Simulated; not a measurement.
# A two-dimensional sheet of SbP of the honeycomb type: a line through an energy map

Computed with an electronic-structure code (DFT PBE+D3(BJ), scalar-relativistic, plane waves, PAW, unless a step's input says otherwise).

### 1 The system as given

It takes space group P3m1 (No. 156, trigonal). Conventional cell: a = 3.419 Å, b = 3.419 Å, c = 28.000 Å, α = 90.00°, β = 90.00°, γ = 120.00°. P (site symmetry 3m) has 3 Sb at 2.93 Å as nearest neighbours. Around Sb (site symmetry 3m) lie 3 P at 2.93 Å.

Structure file:

```
CELL_PARAMETERS angstrom
3.41900 0.00000 0.00000
-1.70950 2.96094 0.00000
0.00000 0.00000 28.00000
ATOMIC_POSITIONS crystal
P 0.33333 0.66667 0.53864
Sb 0.66667 0.33333 0.46136
```


### 2 The scan

Atoms count from 1 in the order of the input.

The lattice constant and the buckling of a sheet are varied, nothing relaxed.

- lattice constant a of the sheet (both vectors scaled alike): 8 values from 3.419 to 3.918 Å
- buckling: height of P1 above Sb2: 8 values from 0.000 to 2.164 Å

Nothing else is relaxed. Points are written as (first, second).

### 3 Point (3.419 Å, 2.164 Å)

Along c the cell is not periodic, so the sheet has no images above or below.

input.yaml reads:

```yaml
crystal:
  lattice:
    - [3.419, 0.0, 0.0]
    - [-1.7095, 2.9609408556, 0.0]
    - [0.0, 0.0, 28.0]
  atoms:
    - { symbol: P, position: [0.3333333333, 0.6666666667, 0.5386428571] }
    - { symbol: Sb, position: [0.6666666667, 0.3333333333, 0.4613571429] }
  periodic: [true, true, false]
basis:
  ecutwfc: 420
kpoints:
  mp_grid: { grid: [9, 9, 1] }
hamiltonian:
  xc: pbe
  dispersion: d3bj
scf:
  occupations: { method: gaussian, width: 0.02 }
output:
  forces: true
  stress: true
  eigenvalues: true
```

Started as:

```bash
dft run input.yaml --threads 1 --pin off --max-ram 3072MiB --backend cpu --events-out ev --progress --plain --runs-dir out
```

Q: Estimate wall time and peak memory on 1 thread of Arm Neoverse V1, shared host.

About 5.5 s, with a peak of 0.4 GiB.
